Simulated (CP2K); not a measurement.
**BHOF2 (difluorohydroxyborane) at revPBE-D3(BJ)/TZV2P-MOLOPT-PBE-GTH (core potential)**

What is the vertical singlet–triplet gap of BHOF2 (difluorohydroxyborane) at revPBE-D3(BJ)/TZV2P-MOLOPT-PBE-GTH (core potential)? 

The results are computed with CP2K 2026.2.

1 further run of the same task is left out (set aside as unsound or not needed).

## 1. The structure to begin with

BHOF2: 5 atoms, total charge 0, spin state singlet. As SMILES, `OB(F)F`. The coordinates come from a PBE0-D4/def2-TZVP relaxation.

Bond lengths: O1–B2 1.345 Å, B2–F3 1.317 Å, B2–F4 1.327 Å, O1–H5 0.960 Å. Angles: O1–B2–F3 119.5°, O1–B2–F4 122.2°, F3–B2–F4 118.3°, B2–O1–H5 113.5°.

## 2. The energy at revPBE-D3(BJ)/TZV2P-MOLOPT-PBE-GTH (core potential)

Input file mol.inp:

```
&GLOBAL
    PROJECT_NAME mol
    RUN_TYPE ENERGY
    PRINT_LEVEL MEDIUM
&END GLOBAL
&FORCE_EVAL
    METHOD QUICKSTEP
    &DFT
        BASIS_SET_FILE_NAME BASIS_MOLOPT_UZH
        POTENTIAL_FILE_NAME POTENTIAL_UZH
        CHARGE 0
        MULTIPLICITY 1
        &QS
            METHOD GPW
            EPS_DEFAULT 1.0E-10
        &END QS
        &MGRID
            CUTOFF 400
            REL_CUTOFF 50
            NGRIDS 4
        &END MGRID
        &POISSON
            PERIODIC NONE
            POISSON_SOLVER MULTIPOLE
        &END POISSON
        &SCF
            SCF_GUESS ATOMIC
            EPS_SCF 1.0E-06
            MAX_SCF 30
            &OT ON
                MINIMIZER CG
                PRECONDITIONER FULL_ALL
            &END OT
            &OUTER_SCF
                EPS_SCF 1.0E-06
                MAX_SCF 10
            &END OUTER_SCF
        &END SCF
        &XC
            &XC_FUNCTIONAL
                &PBE
                    PARAMETRIZATION REVPBE
                &END PBE
            &END XC_FUNCTIONAL
            &VDW_POTENTIAL
                POTENTIAL_TYPE PAIR_POTENTIAL
                &PAIR_POTENTIAL
                    TYPE DFTD3(BJ)
                    PARAMETER_FILE_NAME dftd3.dat
                    REFERENCE_FUNCTIONAL revPBE
                    R_CUTOFF 15
                &END PAIR_POTENTIAL
            &END VDW_POTENTIAL
        &END XC
        &PRINT
            &MOMENTS
                PERIODIC F
                REFERENCE COM
                MAX_MOMENT 1
            &END MOMENTS
            &MO_CUBES
                NLUMO 5
                NHOMO -1
                WRITE_CUBE F
            &END MO_CUBES
            &HIRSHFELD OFF
            &END HIRSHFELD
        &END PRINT
    &END DFT
    &SUBSYS
        &CELL
            ABC [angstrom] 8.2 9.4 8.9
            PERIODIC NONE
        &END CELL
        &COORD
            O      0.038630     1.000750     0.174310
            B      0.105760    -0.342460     0.137210
            F      0.731030    -0.986880     1.100700
            F     -0.439530    -1.051930    -0.843330
            H     -0.435890     1.380520    -0.568880
        &END COORD
        &TOPOLOGY
            &CENTER_COORDINATES
            &END CENTER_COORDINATES
        &END TOPOLOGY
        &KIND O
            BASIS_SET TZV2P-MOLOPT-PBE-GTH-q6
            POTENTIAL GTH-PBE-q6
        &END KIND
        &KIND B
            BASIS_SET TZV2P-MOLOPT-PBE-GTH-q3
            POTENTIAL GTH-PBE-q3
        &END KIND
        &KIND F
            BASIS_SET TZV2P-MOLOPT-PBE-GTH-q7
            POTENTIAL GTH-PBE-q7
        &END KIND
        &KIND H
            BASIS_SET TZV2P-MOLOPT-PBE-GTH-q1
            POTENTIAL GTH-PBE-q1
        &END KIND
    &END SUBSYS
&END FORCE_EVAL
```

Run with:

```
$ OMP_NUM_THREADS=1 cp2k.psmp -i mol.inp > mol.out 2>&1
```

Standard output:

```text
CP2K| version string:                                       CP2K version 2026.2
[...]
 GLOBAL| Method name                                                        CP2K
[...]
 GLOBAL| Run type                                                         ENERGY
[...]
 DFT| Spin restricted Kohn-Sham (RKS) calculation                            RKS
 DFT| Multiplicity                                                             1
[...]
 DFT| Charge                                                                   0
[...]
 FUNCTIONAL| PBE:
[...]
 QS| Method:                                                                 GPW
[...]
 QS| Density cutoff [a.u.]:                                                200.0
[...]
 QS| Relative density cutoff [a.u.]:                                        25.0
[...]
                             - Atoms:                                          5
[...]
                             - Spherical basis functions:                    130
[...]
 Number of electrons:                                                         24
[...]
     1 OT CG       0.15E+00    0.8     0.12142089       -65.7880906199 -6.58E+01
[...]
    22 OT CG       0.86E-01    0.8     0.00000053       -68.1668832708 -8.73E-11
  *** SCF run converged in    22 steps ***
[...]
  Overlap energy of the core charge distribution:               0.00000310604448
  Self energy of the core charge distribution:               -177.70893178524295
  Core Hamiltonian energy:                                     50.98817844612626
  Hartree energy:                                              72.98851376031448
  Exchange-correlation energy:                                -14.42994203928160
  Dispersion energy:                                           -0.00470475876722
  Total energy:                                               -68.16688327080655
[...]
                     Mulliken Population Analysis
 #  Atom  Element  Kind  Atomic population                           Net charge
       1     O        1          6.334887                             -0.334887
       2     B        2          2.137676                              0.862324
       3     F        3          7.292977                             -0.292977
       4     F        3          7.310690                             -0.310690
       5     H        4          0.923770                              0.076230
 # Total charge                             24.000000                  0.000000
[...]
  Dipole moment [Debye]
    X= -0.8127300E+00 Y=  0.1237950E+01 Z= -0.1202327E+01  Total=      1.9075221
[...]
 WARNING : did not converge in ot_eigensolver
 number of iterations          299  exceeded maximum
 current gradient / target gradient   1.0357502340182746E-003  /    1.0000000000000001E-005
[...]
 HOMO - LUMO gap [eV] :    8.785777
 ENERGY| Total FORCE_EVAL ( QS ) energy [hartree]            -68.166883270806551
[...]
```

It took 32 s on 1 thread of Arm Neoverse V1, shared host; peak memory 0.6 GiB.

## 3. The triplet at the same level

Input file mol.inp:

```
&GLOBAL
 PROJECT mol
 RUN_TYPE ENERGY
 PRINT_LEVEL MEDIUM
&END

&FORCE_EVAL
 METHOD QS
 &DFT
  BASIS_SET_FILE_NAME BASIS_MOLOPT_UZH
  POTENTIAL_FILE_NAME POTENTIAL_UZH
  MULTIPLICITY 3
  UNRESTRICTED_KOHN_SHAM T
  &QS
   METHOD GPW
   EPS_DEFAULT 1.0E-10
  &END
  &MGRID
   CUTOFF 400
   REL_CUTOFF 50
   NGRIDS 4
  &END
  &POISSON
   PERIODIC NONE
   POISSON_SOLVER MULTIPOLE
  &END
  &SCF
   SCF_GUESS ATOMIC
   EPS_SCF 1.0E-06
   MAX_SCF 40
   &OT
    MINIMIZER DIIS
    PRECONDITIONER FULL_ALL
   &END
   &OUTER_SCF
    EPS_SCF 1.0E-06
    MAX_SCF 8
   &END
  &END
  &XC
   &XC_FUNCTIONAL
    &PBE
     PARAMETRIZATION REVPBE
    &END
   &END
   &VDW_POTENTIAL
    POTENTIAL_TYPE PAIR_POTENTIAL
    &PAIR_POTENTIAL
     TYPE DFTD3(BJ)
     PARAMETER_FILE_NAME dftd3.dat
     REFERENCE_FUNCTIONAL revPBE
     R_CUTOFF 15
    &END
   &END
  &END
  &PRINT
   &MOMENTS
    PERIODIC F
    REFERENCE COM
    MAX_MOMENT 1
   &END
   &MO_CUBES
    NLUMO 3
    NHOMO -1
    WRITE_CUBE F
   &END
   &HIRSHFELD OFF
   &END
  &END
 &END
 &SUBSYS
  &CELL
   ABC 8.2 9.4 8.9
   PERIODIC NONE
  &END
  &COORD
   UNIT bohr
   O      0.0730001     1.8911434     0.3293982
   B      0.1998574    -0.6471556     0.2592893
   F      1.3814465    -1.8649329     2.0800215
   F     -0.8305913    -1.9878596    -1.5936627
   H     -0.8237127     2.6088047    -1.0750274
  &END
  &TOPOLOGY
   &CENTER_COORDINATES
   &END
  &END
  &KIND O
   BASIS_SET TZV2P-MOLOPT-PBE-GTH-q6
   POTENTIAL GTH-PBE-q6
  &END
  &KIND B
   BASIS_SET TZV2P-MOLOPT-PBE-GTH-q3
   POTENTIAL GTH-PBE-q3
  &END
  &KIND F
   BASIS_SET TZV2P-MOLOPT-PBE-GTH-q7
   POTENTIAL GTH-PBE-q7
  &END
  &KIND H
   BASIS_SET TZV2P-MOLOPT-PBE-GTH-q1
   POTENTIAL GTH-PBE-q1
  &END
 &END
&END
```

Run with:

```
$ OMP_NUM_THREADS=1 cp2k.psmp mol.inp > mol.out
```

Standard output:

```text
CP2K| version string:                                       CP2K version 2026.2
[...]
 GLOBAL| Method name                                                        CP2K
[...]
 GLOBAL| Run type                                                         ENERGY
[...]
 DFT| Spin unrestricted (spin-polarized) Kohn-Sham calculation               UKS
 DFT| Multiplicity                                                             3
[...]
 DFT| Charge                                                                   0
[...]
 FUNCTIONAL| PBE:
[...]
 QS| Method:                                                                 GPW
[...]
 QS| Density cutoff [a.u.]:                                                200.0
[...]
 QS| Relative density cutoff [a.u.]:                                        25.0
[...]
                             - Atoms:                                          5
[...]
                             - Spherical basis functions:                    130
[...]
 Number of electrons:                                                         13
[...]
     1 OT DIIS     0.15E+00    1.4     0.06098270       -66.1711153285 -6.62E+01
[...]
    38 OT DIIS     0.15E+00    1.5     0.00000098       -67.8448483263 -2.04E-09
  *** SCF run converged in    38 steps ***
[...]
  Overlap energy of the core charge distribution:               0.00000310604585
  Self energy of the core charge distribution:               -177.70893178524295
  Core Hamiltonian energy:                                     51.00618165226324
  Hartree energy:                                              73.17929053658706
  Exchange-correlation energy:                                -14.31668707715793
  Dispersion energy:                                           -0.00470475879740
  Total energy:                                               -67.84484832630211
[...]
                     Mulliken Population Analysis
 #  Atom  Element  Kind  Atomic population (alpha,beta) Net charge  Spin moment
       1     O        1         2.948000     2.515802     0.536198     0.432198
       2     B        2         1.685455     0.943873     0.370672     0.741582
       3     F        3         3.620655     3.564507    -0.185162     0.056148
       4     F        3         3.601104     3.560038    -0.161142     0.041066
       5     H        4         1.144785     0.415779    -0.560565     0.729006
 # Total charge and spin       13.000000    11.000000     0.000000     2.000000
[...]
  Dipole moment [Debye]
    X= -0.8262367E+00 Y=  0.4044000E+00 Z=  0.1360334E+01  Total=      1.6421681
[...]
 WARNING : did not converge in ot_eigensolver
 number of iterations          299  exceeded maximum
 current gradient / target gradient   3.7238501242955899E-004  /    1.0000000000000001E-005
[...]
 WARNING : did not converge in ot_eigensolver
 number of iterations          299  exceeded maximum
 current gradient / target gradient   5.3633395082285768E-004  /    1.0000000000000001E-005
[...]
 HOMO - LUMO gap [eV] :    0.401880
 ENERGY| Total FORCE_EVAL ( QS ) energy [hartree]            -67.844848326302113
[...]
```

Wall time 2 min (1 thread of Arm Neoverse V1, shared host); peak memory 0.74 GiB.

## 4. Outcome

Level: revPBE-D3(BJ)/TZV2P-MOLOPT-PBE-GTH (core potential).

| quantity | value |
| --- | --- |
| singlet: total energy | -68.16688 Eh |
| singlet: dipole moment | 1.91 D |
| singlet: HOMO energy | -8.88 eV |
| singlet: LUMO energy | -0.10 eV |
| singlet: HOMO–LUMO gap | 8.79 eV |
| singlet: dispersion energy | -12.35 kJ/mol |
| triplet: total energy | -67.84485 Eh |
| triplet: dipole moment | 1.64 D |
| triplet: HOMO energy (highest over α and β) | -1.54 eV |
| triplet: dispersion energy | -12.35 kJ/mol |
| triplet: ⟨S²⟩ | 2.003 |
| vertical energy of the triplet above the singlet | 8.763 eV |

What this shows: At this shape the triplet lies 8.76 eV (846 kJ/mol) above the singlet.
